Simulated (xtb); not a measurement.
# [C2H6GaO2]− (SMILES C1C[O][GaH2-][O]1): GFN1-xTB

What is the vertical ionisation energy of [C2H6GaO2]− at GFN1-xTB? 

The calculation is run with xtb 6.7.1.

3 further runs of the same task are left out: 3 set aside as unsound or not needed.

**1. Starting point**

[C2H6GaO2]−: 11 atoms, total charge -1, spin state singlet. SMILES: `C1C[O][GaH2-][O]1`. Geometry: a GFN2-xTB relaxation, a rough one for these elements and not checked as a minimum. This is one conformer, not always the lowest.

Bond lengths: C1–C2 1.547 Å, C2–O3 1.389 Å, O3–Ga4 1.854 Å, C1–O5 1.390 Å, Ga4–O5 1.856 Å, C1–H6 1.105 Å, C1–H7 1.103 Å, C2–H8 1.103 Å, C2–H9 1.106 Å, Ga4–H10 1.563 Å, Ga4–H11 1.563 Å. Some angles: C1–C2–O3 111.0°, C2–C1–O5 111.0°, C2–O3–Ga4 109.0°, O3–Ga4–O5 91.2°, C1–O5–Ga4 109.0°, C1–C2–H8 108.5°, C1–C2–H9 109.5°, O3–C2–H8 110.5°, O3–C2–H9 109.8°, C2–C1–H6 109.5°.

**2. Energy and gradient at GFN1-xTB**

Contents of struc.xyz:

```xyz
11
start
C     -0.20669000     1.07738000     0.43071000
C     -0.26962000    -0.31379000     1.10344000
O      0.40219000    -1.26454000     0.34521000
Ga     0.44273000    -0.70956000    -1.42375000
O     -0.21231000     0.96179000    -0.95419000
H     -1.07002000     1.68479000     0.75892000
H      0.70824000     1.59031000     0.77115000
H     -1.32866000    -0.59587000     1.22612000
H      0.17777000    -0.25543000     2.11298000
H      1.90055000    -0.72533000    -1.98651000
H     -0.54417000    -1.44974000    -2.38408000
```

The run is started by

```sh
xtb struc.xyz -c -1 --uhf 0 --json --gfn 1 --grad > run.log
```

Log:

```text
* xtb version 6.7.1
[...]
          :  # basis functions                  38          :
[...]
          :  # electrons                        30          :
[...]
          :  Hamiltonian                  GFN1-xTB          :
[...]
          :  net charge                         -1          :
          :  unpaired electrons                  0          :
[...]
   *** convergence criteria satisfied after 10 iterations ***
[...]
         ::                     SUMMARY                     ::
         :::::::::::::::::::::::::::::::::::::::::::::::::::::
         :: total energy             -18.485920232995 Eh    ::
         :: gradient norm              0.030923661794 Eh/a0 ::
         :: HOMO-LUMO gap              7.473406240758 eV    ::
         ::.................................................::
         :: SCC energy               -18.590666177339 Eh    ::
         :: -> electrostatic           0.213805785785 Eh    ::
         :: repulsion energy           0.107949236536 Eh    ::
         :: dispersion energy         -0.003203292192 Eh    ::
         :: halogen bond corr.         0.000000000000 Eh    ::
         :: add. restraining           0.000000000000 Eh    ::
         :: total charge              -1.000000000000 e     ::
         :::::::::::::::::::::::::::::::::::::::::::::::::::::
[...]
        15        2.0000           -0.2207704              -6.0075 (HOMO)
        16                          0.0538722               1.4659 (LUMO)
[...]
     #   Z sym  total        # sym  WBO       # sym  WBO       # sym  WBO
 ---------------------------------------------------------------------------
     1   6 C    3.958 --     5 O    1.006     6 H    0.977     7 H    0.975
                             2 C    0.967
     2   6 C    3.958 --     3 O    1.006     9 H    0.977     8 H    0.975
                             1 C    0.967
     3   8 O    2.005 --     2 C    1.006     4 Ga   0.838
     4  31 Ga   3.428 --    10 H    0.880    11 H    0.880     3 O    0.838
                             5 O    0.838
     5   8 O    2.004 --     1 C    1.006     4 Ga   0.838
     6   1 H    1.029 --     1 C    0.977
     7   1 H    1.021 --     1 C    0.975
     8   1 H    1.021 --     2 C    0.975
     9   1 H    1.029 --     2 C    0.977
    10   1 H    0.978 --     4 Ga   0.880
[...]
          | TOTAL ENERGY              -18.485920232995 Eh   |
          | GRADIENT NORM               0.030923661794 Eh/α |
          | HOMO-LUMO GAP               7.473406240758 eV   |
           -------------------------------------------------
[...]
```

Standard error:

```text
normal termination of xtb
```

Wall time 0.034 s (1 thread of Intel Xeon 6975P-C (Granite Rapids), shared host).

**3. Doublet neutral C2H6GaO2, same level**

Contents of xtb.inp:

```
$chrg 0
$spin 1
$end
```

Contents of struc.tmol:

```
$coord
     -0.390587492699      2.035953132149      0.813923939138  c
     -0.509507957722     -0.592977160646      2.085199394957  c
      0.760028950063     -2.389634273634      0.652352355482  o
      0.836638447156     -1.340874068989     -2.690497569936  ga
     -0.401207753519      1.817519689404     -1.803157770857  o
     -2.022044747872      3.183791677508      1.434150950501  h
      1.338379630505      3.005250353254      1.457262301005  h
     -2.510803512745     -1.126031105881      2.317030995926  h
      0.335936613175     -0.482692744013      3.992953506812  h
      3.591518986158     -1.370675049975     -3.753959843830  h
     -1.028332265238     -2.739611551915     -4.505258259198  h
$end
```

The run is started by

```sh
xtb --input xtb.inp --grad --gfn 1 -- struc.tmol > run.log 2> xtb.err
```

Log:

```text
* xtb version 6.7.1
[...]
          :  # basis functions                  38          :
[...]
          :  # electrons                        29          :
[...]
          :  Hamiltonian                  GFN1-xTB          :
[...]
          :  net charge                          0          :
          :  unpaired electrons                  1          :
[...]
   *** convergence criteria satisfied after 15 iterations ***
[...]
         ::                     SUMMARY                     ::
         :::::::::::::::::::::::::::::::::::::::::::::::::::::
         :: total energy             -18.159285715541 Eh    ::
         :: gradient norm              0.026306293877 Eh/a0 ::
         :: HOMO-LUMO gap              8.178058278756 eV    ::
         ::.................................................::
         :: SCC energy               -18.264031659882 Eh    ::
         :: -> electrostatic           0.090128955948 Eh    ::
         :: repulsion energy           0.107949236533 Eh    ::
         :: dispersion energy         -0.003203292192 Eh    ::
         :: halogen bond corr.         0.000000000000 Eh    ::
         :: add. restraining           0.000000000000 Eh    ::
         :: total charge               0.000000000003 e     ::
         :::::::::::::::::::::::::::::::::::::::::::::::::::::
[...]
        15        1.2409           -0.4326712             -11.7736 (HOMO)
        16                         -0.1321331              -3.5955 (LUMO)
[...]
     #   Z sym  total        # sym  WBO       # sym  WBO       # sym  WBO
 ---------------------------------------------------------------------------
     1   6 c    3.888 --     5 o    1.015     6 h    0.961     2 c    0.941
                             7 h    0.927
     2   6 c    3.888 --     3 o    1.016     9 h    0.961     1 c    0.941
                             8 h    0.927
     3   8 o    2.024 --     2 c    1.016     4 ga   0.821
     4  31 ga   3.147 --     3 o    0.821     5 o    0.821    10 h    0.736
                            11 h    0.736
     5   8 o    2.024 --     1 c    1.015     4 ga   0.821
     6   1 h    1.012 --     1 c    0.961
     7   1 h    0.969 --     1 c    0.927
     8   1 h    0.969 --     2 c    0.927
     9   1 h    1.012 --     2 c    0.961
    10   1 h    0.888 --     4 ga   0.736
[...]
          | TOTAL ENERGY              -18.159285715541 Eh   |
          | GRADIENT NORM               0.026306293877 Eh/α |
          | HOMO-LUMO GAP               8.178058278756 eV   |
           -------------------------------------------------
[...]
```

Standard error:

```text
normal termination of xtb
```

It took 0.034 s on 1 thread of Intel Xeon 6975P-C (Granite Rapids), shared host.

**4. Outcome**

At GFN1-xTB:

| quantity | value |
| --- | --- |
| singlet [C2H6GaO2]−: total energy | -18.48592 Eh |
| singlet [C2H6GaO2]−: HOMO energy | -6.01 eV |
| singlet [C2H6GaO2]−: LUMO energy | 1.47 eV |
| singlet [C2H6GaO2]−: HOMO–LUMO gap | 7.47 eV |
| singlet [C2H6GaO2]−: dispersion energy | -8.41 kJ/mol |
| singlet [C2H6GaO2]−: largest force on an atom | 1.282 eV/Å |
| doublet neutral C2H6GaO2: total energy | -18.15929 Eh |
| doublet neutral C2H6GaO2: dipole moment | 1.81 D |
| doublet neutral C2H6GaO2: HOMO energy (partly filled) | -11.77 eV |
| doublet neutral C2H6GaO2: LUMO energy | -3.60 eV |
| doublet neutral C2H6GaO2: dispersion energy | -8.41 kJ/mol |
| doublet neutral C2H6GaO2: largest force on an atom | 0.773 eV/Å |
| vertical detachment energy (to the doublet neutral) | 8.888 eV |

What this shows: Removing an electron at fixed nuclei costs 8.89 eV (205 kcal/mol). The largest force (singlet [C2H6GaO2]−) is 1.28 eV/Å: the shape isn't a stationary point for this species at this level. No empirical shift is applied, and without it xTB methods put this difference several eV too high. Mulliken charges (singlet [C2H6GaO2]−) run from -0.58 on O5 to +0.28 on Ga4.
